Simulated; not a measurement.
# BeH4: a trial structure relaxed, part 2 of 2

Aim: relax a trial structure of BeH4 and see where it ends.

DFT PBE, scalar-relativistic, plane waves, PAW. Earlier steps stand in the parts before.

### 4 Full relaxation

The end of the coarse run is made exact in the group found at a tolerance of 0.06 Å and reduced to its primitive cell.

The input, input.yaml:

```yaml
crystal:
  lattice:
    - [2.4475891566, 0.0, 0.0]
    - [0.0, 2.4475891566, 0.0]
    - [0.0, 0.0, 4.9944379259]
  atoms:
    - { symbol: Be, position: [0.5, 0.5, 0.5] }
    - { symbol: H, position: [0.0, 0.5, 0.7020709034] }
    - { symbol: H, position: [0.5, 0.0, 0.7020709034] }
    - { symbol: H, position: [0.0, 0.5, 0.2979290966] }
    - { symbol: H, position: [0.5, 0.0, 0.2979290966] }
basis:
  ecutwfc: 420
kpoints:
  mp_grid: { grid: [16, 16, 8] }
hamiltonian:
  xc: pbe
scf:
  occupations: { method: gaussian, width: 0.1 }
output:
  forces: true
  stress: true
  eigenvalues: true
  write_density: true
  write_potential: true
  elf: true
  volumetric_format: npy
relax:
  adjacent_minimum: "off"
  f_tol: 0.01
  max_steps: 80
  cell: { stress_tol: 0.05 }
```

Run with:

```sh
> dft run input.yaml --threads 1 --pin off --max-ram 2048MiB --backend cpu --events-out ev --progress --plain --runs-dir out
```

Output:

```text
Warning: RAYON_NUM_THREADS=1 ignored (pool sized by the plan → 1); use --threads N
Engine: dft, aarch64-unknown-linux-gnu
Pseudopotentials: kind: paw
Pseudopotential: Be, paw, valence charge 2, recommended cutoff 420 eV (normal), Be.paw
Pseudopotential: H, paw, valence charge 1, recommended cutoff 420 eV (normal), H.paw
Functional definition: PBE
  parameter kappa = 0.804
  parameter beta = 0.06672455060314922
  exchange = pbe_x(kappa = kappa, mu = beta*pi^2/3)
  correlation = pbe_c(beta = beta)
Crystal: 5 atoms, lattice volume = 29.920 Å³
Basis set: ecut = 420 eV, 561 PW (Γ), exchange–correlation on 36×36×72 points (8 copies of the dense FFT grid, shifted against one another)
Bands: 8, of which v1, the nominal top of the filled ones, is band 3 counted from 1 (2 counted from 0)
Symmetry: 16 space group operations
Space group: P4/mmm (ITA 123), of the structure as read, at distance tolerance 3.1e-5 Å
k-points: 225 of 2048
Non-local potential: Be, projectors of the file, l = 0: 2, l = 1: 2, l = 2: 1
Non-local potential: H, projectors of the file, l = 0: 2, l = 1: 1
PAW form: soft (Blöchl's): semilocal exchange-correlation on the pseudo side does not see the compensation charge
PAW one-centre angular grid: Be, 110 points (default); XC on 64 Gauss nodes
PAW one-centre angular grid: H, 110 points (default); XC on 64 Gauss nodes
Initial density: superposition of atomic densities (neutral atoms: chi_scale 0, normalization atom), corrected by the library's trained network
Initial wavefunctions: pseudopotential atomic-orbital guess
Functional: x = pbe(κ = 0.804, μ = 0.2195149727645171), c = pbe(β = 0.06672455060314922)
SCF iter   1: F=—  HF=-153.539526 eV  |F-HF|=—  |Δ(HF+E_count)|=         —  Δρ=6.37e-3  dr2=2.89e-2  ethr=1.77e-3  ⟨swp⟩=5.1  Hψ=14211  notcnv=0
preconditioner: auto → none  [metal: Δε(μ)=0.061 eV  Ē_g=13.310 eV  σ=0.100 eV  W_gap=0.33  n_scr=2 (ndim 8)  ℏωp=16.6 eV  f_vac=0.006  D(μ)=0.20/eV (n_scr^D=0)  sad-step TF]
SCF iter   2: F=—  HF=-153.534616 eV  |F-HF|=—  |Δ(HF+E_count)|=   4.91e-3  Δρ=4.11e-3  dr2=1.57e-2  ethr=4.82e-4  ⟨swp⟩=1.0  Hψ=3600  notcnv=0
SCF iter   3: F=—  HF=-153.529578 eV  |F-HF|=—  |Δ(HF+E_count)|=   5.04e-3  Δρ=6.10e-4  dr2=1.55e-4  ethr=2.62e-4  ⟨swp⟩=2.1  Hψ=2506  notcnv=0
SCF iter   4: F=—  HF=-153.529676 eV  |F-HF|=—  |Δ(HF+E_count)|=   9.75e-5  Δρ=1.95e-4  dr2=2.62e-5  ethr=2.58e-6  ⟨swp⟩=2.2  Hψ=2238  notcnv=0
SCF iter   5: F=—  HF=-153.529602 eV  |F-HF|=—  |Δ(HF+E_count)|=   7.38e-5  Δρ=1.97e-5  dr2=2.97e-7  ethr=4.37e-7  ⟨swp⟩=2.3  Hψ=2181  notcnv=0  defer=12
SCF iter   6: F=-153.529602 eV  HF=-153.529602 eV  |F-HF|=2.35e-9  |Δ(HF+E_count)|=   9.72e-8  Δρ=2.17e-6  dr2=3.48e-9  ethr=1.67e-9  ⟨swp⟩=10.7  Hψ=11489  notcnv=0
SCF 1 converged in 6 iterations: F = -153.529602 eV  dr2 = 3.48e-9
relax step   1: F+E_penalty+E_count = -153.52960161 eV  Δ(F+E_penalty+E_count) = +0.000e0 eV  max|allowed force component| = 2.495e-1 eV/Å  Δτ_max = 0.0000 Å  P = +0.559 GPa  Ω = 29.920 Å³  (6 SCF iters, dr2 threshold 1.00e-7 eV, accepted)
Crystal: 5 atoms, lattice volume = 32.367 Å³
Basis set: ecut = 420 eV, 645 PW (Γ), exchange–correlation on 36×36×72 points (8 copies of the dense FFT grid, shifted against one another)
Initial density: handed on by an earlier stage of this run
Initial wavefunctions: those handed on with the density
iter 1 solved again at ethr=2.95e-4 eV; its pass at ethr=3.10e-3 eV (dr2=1.77e-2 eV) is discarded
SCF iter   1: F=—  HF=-153.555253 eV  |F-HF|=—  |Δ(HF+E_count)|=         —  Δρ=7.52e-3  dr2=1.73e-2  ethr=2.95e-4  ⟨swp⟩=1.0  Hψ=16279  notcnv=0
preconditioner: auto → LDOS  [metal: Δε(μ)=0.017 eV  Ē_g=12.960 eV  σ=0.100 eV  W_gap=0.10  n_scr=2 (ndim 8)  ℏωp=16.0 eV  f_vac=0.105  D(μ)=0.66/eV (n_scr^D=2)  β→1.0]
SCF iter   2: F=—  HF=-153.553372 eV  |F-HF|=—  |Δ(HF+E_count)|=   1.88e-3  Δρ=1.62e-3  dr2=5.60e-4  ethr=2.88e-4  ⟨swp⟩=2.0  Hψ=2480  notcnv=0
SCF iter   3: F=—  HF=-153.553683 eV  |F-HF|=—  |Δ(HF+E_count)|=   3.11e-4  Δρ=2.94e-4  dr2=1.30e-5  ethr=9.33e-6  ⟨swp⟩=2.0  Hψ=2448  notcnv=0
SCF iter   4: F=—  HF=-153.553650 eV  |F-HF|=—  |Δ(HF+E_count)|=   3.27e-5  Δρ=3.10e-5  dr2=1.29e-7  ethr=8.33e-9  ⟨swp⟩=10.6  Hψ=12718  notcnv=0
SCF iter   5: F=-153.553650 eV  HF=-153.553650 eV  |F-HF|=2.65e-9  |Δ(HF+E_count)|=   1.16e-7  Δρ=2.98e-6  dr2=1.82e-9  ethr=2.15e-9  ⟨swp⟩=4.9  Hψ=7759  notcnv=0
SCF 2 converged in 5 iterations: F = -153.553650 eV  dr2 = 1.82e-9
relax step   2: F+E_penalty+E_count = -153.55365037 eV  Δ(F+E_penalty+E_count) = -2.405e-2 eV  max|allowed force component| = 5.254e-2 eV/Å  Δτ_max = 0.0761 Å  P = -1.307 GPa  Ω = 32.367 Å³  energy of the carried Pulay correction = -3.764e-3 eV  (5 SCF iters, dr2 threshold 5.00e-7 eV, accepted)
Crystal: 5 atoms, lattice volume = 31.420 Å³
Basis set: ecut = 420 eV, 625 PW (Γ), exchange–correlation on 36×36×72 points (8 copies of the dense FFT grid, shifted against one another)
iter 1 solved again at ethr=3.67e-5 eV; its pass at ethr=3.10e-3 eV (dr2=2.20e-3 eV) is discarded
SCF iter   1: F=—  HF=-153.568629 eV  |F-HF|=—  |Δ(HF+E_count)|=         —  Δρ=2.49e-3  dr2=2.24e-3  ethr=3.67e-5  ⟨swp⟩=1.0  Hψ=15190  notcnv=0
preconditioner: auto → none  [metal: Δε(μ)=0.027 eV  Ē_g=13.131 eV  σ=0.100 eV  W_gap=0.15  n_scr=2 (ndim 8)  ℏωp=16.2 eV  f_vac=0.004  D(μ)=0.35/eV (n_scr^D=2)]
SCF iter   2: F=—  HF=-153.568401 eV  |F-HF|=—  |Δ(HF+E_count)|=   2.29e-4  Δρ=1.30e-3  dr2=4.84e-4  ethr=3.67e-5  ⟨swp⟩=1.0  Hψ=1800  notcnv=0
SCF iter   3: F=—  HF=-153.568322 eV  |F-HF|=—  |Δ(HF+E_count)|=   7.91e-5  Δρ=8.85e-5  dr2=8.26e-6  ethr=8.07e-6  ⟨swp⟩=1.0  Hψ=1800  notcnv=0
iter 4 did not close the SCF: its close was put off for the readings that it lacked (scf_convergence_deferred on its scf_iter line)
SCF iter   4: F=-153.568320 eV  HF=-153.568320 eV  |F-HF|=7.50e-8  |Δ(HF+E_count)|=   2.02e-6  Δρ=2.26e-5  dr2=5.91e-8  ethr=1.38e-7  ⟨swp⟩=2.0  Hψ=2245  notcnv=0
iter 5 did not close the SCF: its close was put off for the readings that it lacked (scf_convergence_deferred on its scf_iter line)
SCF iter   5: F=-153.568320 eV  HF=-153.568320 eV  |F-HF|=2.07e-10  |Δ(HF+E_count)|=   8.37e-8  Δρ=1.65e-6  dr2=6.23e-10  ethr=9.85e-10  ⟨swp⟩=2.4  Hψ=2434  notcnv=0
SCF iter   6: F=-153.568320 eV  HF=-153.568320 eV  |F-HF|=2.05e-11  |Δ(HF+E_count)|=  2.87e-10  Δρ=1.46e-7  dr2=5.83e-12  ethr=1.04e-11  ⟨swp⟩=4.3  Hψ=7143  notcnv=0
SCF 3 converged in 6 iterations: F = -153.568320 eV  dr2 = 5.83e-12
relax step   3: F+E_penalty+E_count = -153.56831965 eV  Δ(F+E_penalty+E_count) = -1.467e-2 eV  max|allowed force component| = 1.258e-2 eV/Å  Δτ_max = 0.0223 Å  P = -0.437 GPa  Ω = 31.420 Å³  energy of the carried Pulay correction = -2.342e-3 eV  (6 SCF iters, dr2 threshold 5.00e-7 eV, accepted)
[... from here on, the SCF cycles and remarks between the steps are left out ...]
relax step   4: F+E_penalty+E_count = -153.56932674 eV  Δ(F+E_penalty+E_count) = -1.007e-3 eV  max|allowed force component| = 6.883e-3 eV/Å  Δτ_max = 0.0033 Å  P = +0.157 GPa  Ω = 31.108 Å³  energy of the carried Pulay correction = -1.865e-3 eV  (4 SCF iters, dr2 threshold 5.00e-7 eV, accepted)
relax step   5: F+E_penalty+E_count = -153.56930667 eV  Δ(F+E_penalty+E_count) = +2.007e-5 eV  max|allowed force component| = 3.836e-3 eV/Å  Δτ_max = 0.0012 Å  P = -0.024 GPa  Ω = 31.200 Å³  energy of the carried Pulay correction = -2.006e-3 eV  (3 SCF iters, dr2 threshold 2.55e-7 eV, accepted)
relax step   6: F+E_penalty+E_count = -153.56936589 eV  Δ(F+E_penalty+E_count) = -5.922e-5 eV  max|allowed force component| = 7.881e-4 eV/Å  Δτ_max = 0.0013 Å  P = -0.029 GPa  Ω = 31.169 Å³  energy of the carried Pulay correction = -1.959e-3 eV  (4 SCF iters, dr2 threshold 7.93e-9 eV, accepted)
relax step   7: F+E_penalty+E_count = -153.56942163 eV  Δ(F+E_penalty+E_count) = -5.574e-5 eV  max|allowed force component| = 6.964e-4 eV/Å  Δτ_max = 0.0008 Å  P = -0.011 GPa  Ω = 31.136 Å³  energy of the carried Pulay correction = -1.908e-3 eV  (5 SCF iters, accepted)
relax step   8: F+E_penalty+E_count = -153.56972288 eV  Δ(F+E_penalty+E_count) = -3.012e-4 eV  max|allowed force component| = 3.279e-4 eV/Å  Δτ_max = 0.0052 Å  P = +0.034 GPa  Ω = 30.955 Å³  energy of the carried Pulay correction = -1.628e-3 eV  (6 SCF iters, accepted)
relax step   9: F+E_penalty+E_count = -153.56980685 eV  Δ(F+E_penalty+E_count) = -8.397e-5 eV  max|allowed force component| = 2.323e-4 eV/Å  Δτ_max = 0.0020 Å  P = -0.003 GPa  Ω = 30.908 Å³  energy of the carried Pulay correction = -1.555e-3 eV  (6 SCF iters, accepted)
relax step  10: F+E_penalty+E_count = -153.57016205 eV  Δ(F+E_penalty+E_count) = -3.552e-4 eV  max|allowed force component| = 7.129e-4 eV/Å  Δτ_max = 0.0070 Å  P = +0.005 GPa  Ω = 30.686 Å³  energy of the carried Pulay correction = -1.211e-3 eV  (6 SCF iters, accepted)
Initial wavefunctions: pseudopotential atomic-orbital guess (no wavefunctions were taken with the density)
iter 1 solved again at ethr=6.72e-7 eV; its pass at ethr=3.10e-3 eV (dr2=4.03e-5 eV) is discarded
SCF iter   1: F=—  HF=-153.571199 eV  |F-HF|=—  |Δ(HF+E_count)|=         —  Δρ=2.57e-4  dr2=8.81e-7  ethr=6.72e-7  ⟨swp⟩=2.2  Hψ=18365  notcnv=0
preconditioner: auto → none  [metal: Δε(μ)=0.022 eV  Ē_g=13.217 eV  σ=0.100 eV  W_gap=0.12  n_scr=2 (ndim 8)  ℏωp=16.4 eV  f_vac=0.005  D(μ)=0.35/eV (n_scr^D=2)]
SCF iter   2: F=—  HF=-153.571421 eV  |F-HF|=—  |Δ(HF+E_count)|=   2.21e-4  Δρ=1.29e-4  dr2=2.20e-7  ethr=1.47e-8  ⟨swp⟩=2.2  Hψ=2480  notcnv=0
SCF iter   3: F=—  HF=-153.571505 eV  |F-HF|=—  |Δ(HF+E_count)|=   8.39e-5  Δρ=6.04e-6  dr2=8.65e-9  ethr=3.67e-9  ⟨swp⟩=2.0  Hψ=2472  notcnv=0
SCF iter   4: F=—  HF=-153.571505 eV  |F-HF|=—  |Δ(HF+E_count)|=   1.08e-7  Δρ=8.75e-7  dr2=1.62e-10  ethr=1.44e-10  ⟨swp⟩=2.0  Hψ=2142  notcnv=0
iter 5 did not close the SCF: its close was put off for the readings that it lacked (scf_convergence_deferred on its scf_iter line)
SCF iter   5: F=-153.571505 eV  HF=-153.571505 eV  |F-HF|=1.22e-10  |Δ(HF+E_count)|=  1.66e-10  Δρ=2.05e-7  dr2=2.66e-12  ethr=2.70e-12  ⟨swp⟩=2.4  Hψ=2446  notcnv=0
SCF iter   6: F=-153.571505 eV  HF=-153.571505 eV  |F-HF|=2.84e-14  |Δ(HF+E_count)|=  1.22e-10  Δρ=5.79e-9  dr2=9.98e-15  ethr=1.00e-12  ⟨swp⟩=3.6  Hψ=6122  notcnv=0
SCF 11 converged in 6 iterations: F = -153.571505 eV  dr2 = 9.98e-15
relax step  11: F+E_penalty+E_count = -153.57150472 eV  Δ(F+E_penalty+E_count) = -1.343e-3 eV  max|allowed force component| = 2.260e-4 eV/Å  Δτ_max = 0.0000 Å  P = +0.025 GPa  Ω = 30.686 Å³  stress off target by 3.84e-2 GPa  SCF on the basis re-selected at this cell (its energy is not comparable with the rows above)  (6 SCF iters)
basis re-selected at this cell: Δ(F+E_penalty+E_count) = -1.343e-3 eV, ΔP = +0.019 GPa vs the last step (what re-selecting the basis moved, of the pressure what is left beyond the Pulay correction that the steps carried, after the strain that the cell walked since its last selection, with what the two solves' SCF thresholds leave and, on support functions, any second-order correction that the steps lacked; it is no measure of the basis error at this ecutwfc). This SCF's stress stands 3.84e-2 GPa from its target on what of the cell is left free (relax.cell.stress_tol is 5.00e-2 GPa) and its largest allowed force component is 2.26e-4 eV/Å (relax.f_tol is 1.00e-2 eV/Å): within both
SCF converged after 6 iterations
Free energy (F): -153.571505 eV
Harris-Foulkes:  -153.571505 eV  (|F-HF|=2.84e-14)
Internal energy: -153.569736 eV  (E = F + TS)
E sigma→0 (E₀):  -153.570620 eV
Entropy (-TS):   -0.001769 eV (-0.354 meV/atom)
Fermi energy:    1.198807 eV
--- Per-component energies (eV) ---
  E_band       = -24.527891
  E_kinetic    = 73.152549
  E_local      = -91.252052  (includes V_loc(G=0)·N_el)
  E_nonlocal   = 9.824612
  E_hartree    = 26.595725
  E_xc         = -54.554334
  E_vxc        = -65.833018  (∫ρ·V_xc dr)
  E_paw        = -61.333471  (= ΣΔE_a)
  E_vpaw       = -3.607069  (= ΣTr[D̂ρ^β])
  E_aug_tail   = -0.004363  (compensation charges beyond the density's cutoff)
  E_ewald      = -55.998402
  E_smearing   = -0.001769  (= −TS)
  E_closure    = 0.000000  (closes the sum)
  Σ components = -153.571505   (vs F -153.571505, Δ=0.00e0)
--- Forces (eV/Å), atoms counted from 1 ---
  atom   1  Be    -0.00000000    -0.00000000     0.00000000
  atom   2  H     -0.00000000     0.00000000     0.00022603
  atom   3  H      0.00000000    -0.00000000     0.00022603
  atom   4  H      0.00000000    -0.00000000    -0.00022603
  atom   5  H     -0.00000000     0.00000000    -0.00022603
  max |Σ_I F_I| component: 8.13e-20 eV/Å
--- Stress (GPa, compression-positive) ---
        0.038432       0.000000       0.000000
        0.000000       0.038432       0.000000
        0.000000       0.000000      -0.002893
  P = ⅓ Tr σ = 0.0247 GPa (0.247 kbar)
--- Band table (eV; the first three rows and the last of 225) ---
  k-point 0: bands = ["-10.3004", "-6.4601", "3.3890", "5.3867", "8.9032", "10.5968", "10.5968", "15.7937"]
  k-point 1: bands = ["-10.2710", "-6.5495", "3.6910", "5.4007", "8.8679", "10.6039", "10.6039", "14.0419"]
  k-point 2: bands = ["-10.1958", "-6.7630", "4.5481", "5.4372", "8.7858", "10.6213", "10.6213", "11.7648"]
  k-point 224: bands = ["-3.2881", "-3.2881", "1.7285", "1.7285", "5.7453", "5.8716", "6.6344", "10.8344"]
--- Relaxed structure (10 steps of the walk, 10 accepted, 1 SCFs on fresh bases) ---
  F+E_penalty+E_count = -153.57150472 eV   max|allowed force component| = 2.260e-4 eV/Å   (the final SCF, on the basis selected at the relaxed cell)
  cell:  # Å, volume = 30.6860 Å³
    - [2.5064602816016976, 3.34051787523174e-33, -3.279781522984126e-32]
    - [3.036834432028855e-33, 2.5064602816016976, -2.049863241619477e-33]
    - [-6.692584166835188e-32, -4.1828567058510524e-33, 4.884485879101711]
  atoms:
    - { symbol: Be, position: [0.5, 0.5, 0.5] }
    - { symbol: H, position: [3.8745724235919995e-33, 0.5, 0.6949902399374185] }
    - { symbol: H, position: [0.5, -2.2820280876642564e-34, 0.6949902399374185] }
    - { symbol: H, position: [-4.623604654968955e-33, 0.5, 0.3050097600625816] }
    - { symbol: H, position: [0.5, -2.282028087664259e-34, 0.3050097600625816] }
```

Wall time 48 s (1 thread of Arm Neoverse V1, shared host); peak memory 0.34 GiB.

Step by step:

```
step  E - E(step 1) (eV/cell)  largest force component (eV/Å)  pressure (GPa)  volume (Å³)
   1                   0.0000                          0.2495            0.56        29.92
   2                  -0.0240                          0.0525           -1.31        32.37
   3                  -0.0387                          0.0126           -0.44        31.42
   4                  -0.0397                          0.0069            0.16        31.11
   5                  -0.0397                          0.0038           -0.02        31.20
   6                  -0.0398                          0.0008           -0.03        31.17
   7                  -0.0398                          0.0007           -0.01        31.14
   8                  -0.0401                          0.0003            0.03        30.95
   9                  -0.0402                          0.0002            0.00        30.91
  10                  -0.0406                          0.0007            0.01        30.69
  11                  -0.0419                          0.0002            0.02        30.69
```

Step 1 is the start. Step 11 repeats the geometry before it on a plane-wave basis chosen anew for that cell, so its energy need not be comparable with the rows above.

|  | before | after | change |
| --- | --- | --- | --- |
| a (Å) | 2.448 | 2.506 | +2.4 % |
| b (Å) | 2.448 | 2.506 | +2.4 % |
| c (Å) | 4.994 | 4.884 | -2.2 % |
| volume (Å³/atom) | 5.98 | 6.14 | +2.6 % |
| shortest distance (Å) | 1.586 | 1.574 | -0.8 % |
| space group (0.01 Å) | P4/mmm | P4/mmm | same |

Forces and stress were held to the start's 16 operations: a distortion of lower symmetry was not tested.

Density in a lattice plane of the grid's cell (edges 2.51 and 4.88 Å, at 0.500 of the third edge), which holds Be and H.

Values in e/Å³, 12 rows by 6 columns:
```
0.03 0.03 0.02 0.02 0.02 0.03
0.16 0.12 0.07 0.06 0.07 0.12
0.82 0.40 0.18 0.14 0.18 0.40
1.36 0.61 0.29 0.24 0.29 0.61
0.53 0.41 0.28 0.21 0.28 0.41
0.32 0.30 0.21 0.09 0.21 0.30
0.53 0.41 0.28 0.21 0.28 0.41
1.36 0.61 0.29 0.24 0.29 0.61
0.82 0.40 0.18 0.14 0.18 0.40
0.16 0.12 0.07 0.06 0.07 0.12
0.03 0.03 0.02 0.02 0.02 0.03
0.01 0.01 0.01 0.01 0.01 0.01
```
Columns run along the first of these edges and rows up along the second, over one cell in 6 and 12 even steps from the bottom left corner. Atoms in the plane (fractional): Be at (0.50, 0.50), H at (0.00, 0.69), H at (1.00, 0.31).

ELF in the same plane.

Values, 12 rows by 6 columns:
```
0.21 0.12 0.04 0.02 0.04 0.12
0.92 0.70 0.23 0.13 0.23 0.70
1.00 0.93 0.47 0.27 0.47 0.93
1.00 0.95 0.56 0.30 0.56 0.95
0.89 0.79 0.29 0.06 0.29 0.79
0.59 0.47 0.06 0.00 0.06 0.47
0.89 0.79 0.29 0.06 0.29 0.79
1.00 0.95 0.56 0.30 0.56 0.95
1.00 0.93 0.47 0.27 0.47 0.93
0.92 0.70 0.23 0.13 0.23 0.70
0.21 0.12 0.04 0.02 0.04 0.12
0.01 0.01 0.00 0.00 0.00 0.01
```
Columns run along the first of these edges and rows up along the second, over one cell in 6 and 12 even steps from the bottom left corner. Atoms in the plane (fractional): Be at (0.50, 0.50), H at (0.00, 0.69), H at (1.00, 0.31).

Both are smooth fields of the valence electrons: close to the nuclei they are not physical.

The highest ELF values outside the cores: 1.00 at H.

### 5 Variant: dispersion d3bjatm, occupations.method cold, occupations.width 0.025, chi_scale 0.3

The input, input.yaml:

```yaml
crystal:
  lattice:
    - [2.5064602816, 0.0, 0.0]
    - [0.0, 2.5064602816, 0.0]
    - [0.0, 0.0, 4.8844858791]
  atoms:
    - { symbol: Be, position: [0.5, 0.5, 0.5] }
    - { symbol: H, position: [0.0, 0.5, 0.6949902399] }
    - { symbol: H, position: [0.5, 0.0, 0.6949902399] }
    - { symbol: H, position: [0.0, 0.5, 0.3050097601] }
    - { symbol: H, position: [0.5, 0.0, 0.3050097601] }
basis:
  ecutwfc: 420
kpoints:
  mp_grid: { grid: [16, 16, 8] }
hamiltonian:
  xc: pbe
  dispersion: d3bjatm
scf:
  occupations: { method: cold, width: 0.025 }
  initial_density: { chi_scale: 0.3 }
output:
  forces: true
  eigenvalues: true
  stress: true
```

Run with:

```sh
> dft run input.yaml --threads 1 --pin off --max-ram 2048MiB --backend cpu --events-out ev --progress --plain --runs-dir out
```

Output, shortened:

```text
Warning: RAYON_NUM_THREADS=1 ignored (pool sized by the plan → 1); use --threads N
[...]
[... 4 set-up lines as earlier in the session ...]
[...]
Crystal: 5 atoms, lattice volume = 30.686 Å³
Basis set: ecut = 420 eV, 601 PW (Γ), exchange–correlation on 36×36×72 points (8 copies of the dense FFT grid, shifted against one another)
Bands: 8, of which v1, the nominal top of the filled ones, is band 3 counted from 1 (2 counted from 0)
[... 2 set-up lines as earlier in the session ...]
k-points: 225 of 2048
[...]
SCF iter   1: F=—  HF=-154.625085 eV  |F-HF|=—  |Δ(HF+E_count)|=         —  Δρ=4.95e-2  dr2=1.77e0  ethr=3.10e-3  ⟨swp⟩=5.8  Hψ=15101  notcnv=0
[...]
E sigma→0 (E₀):  -153.953642 eV
Entropy (-TS):   0.000018 eV (0.004 meV/atom)
Fermi energy:    1.180330 eV
Step filling:    the computed levels leave a gap of 0.0239 eV = 1.0 smearing widths at the electron count; against every level under it full and every level over it empty, smearing changes F+E_penalty+E_count by +0.050 meV and its σ→0 estimate by +0.044 meV
[...]
--- Forces (eV/Å), atoms counted from 1 ---
  atom   1  Be     0.00000000    -0.00000000    -0.00000000
  atom   2  H     -0.00000000     0.00000000    -0.00114537
  atom   3  H     -0.00000000     0.00000000    -0.00114537
  atom   4  H      0.00000000     0.00000000     0.00114537
  atom   5  H      0.00000000     0.00000000     0.00114537
[...]
--- Stress (GPa, compression-positive) ---
       -1.826855      -0.000000       0.000000
       -0.000000      -1.826855       0.000000
        0.000000       0.000000      -1.588862
  P = ⅓ Tr σ = -1.7475 GPa (-17.475 kbar)
--- Band table (eV; the first three rows and the last of 225) ---
  k-point 0: bands = ["-10.3008", "-6.4605", "3.3888", "5.3861", "8.9026", "10.5966", "10.5966", "15.7936"]
[...]
```

Wall time 6.9 s (1 thread of Arm Neoverse V1, shared host); peak memory 0.3 GiB.

| run | ending | energy change | pressure (GPa) | gap (eV) | force (eV/Å) | cycles | time |
| --- | --- | --- | --- | --- | --- | --- | --- |
| step 4 | converged | 0 | 0.0 | 0.00 | 0.00 | - | 48 s |
| variant | converged | -76.6 meV/atom (σ→0) (offset of the dispersion model) | -1.7 | 0.00 | 0.00 | 7 | 6.9 s |

Changing the dispersion term, smearing and start moves the energy by -76.6 meV/atom (σ→0 values), and the pressure goes from 0.0 to -1.7 GPa.

### 6 What came out

What follows sums up all 2 parts. Changes of volume or cell count from the first structure of part 1.

| quantity | value |
| --- | --- |
| symmetry at the end (tolerance 0.05 Å) | space group P4/mmm (No. 123) |
| conventional cell | a = 2.506 Å, b = 2.506 Å, c = 4.884 Å, α = 90.00°, β = 90.00°, γ = 90.00° |
| volume | 6.14 Å³/atom |
| energy over the elements (uncorrected; H, N, O, F and Cl as molecules) | +0.54 eV/atom |
| gap on the mesh | none (metal) |

The space group P4/mmm (No. 123) is kept, and the volume per atom shrinks by 32.8 % from the first guess. With a positive formation energy it can't be a ground state. No finished test with a distortion of lower symmetry is shown, so the end may be a saddle point.
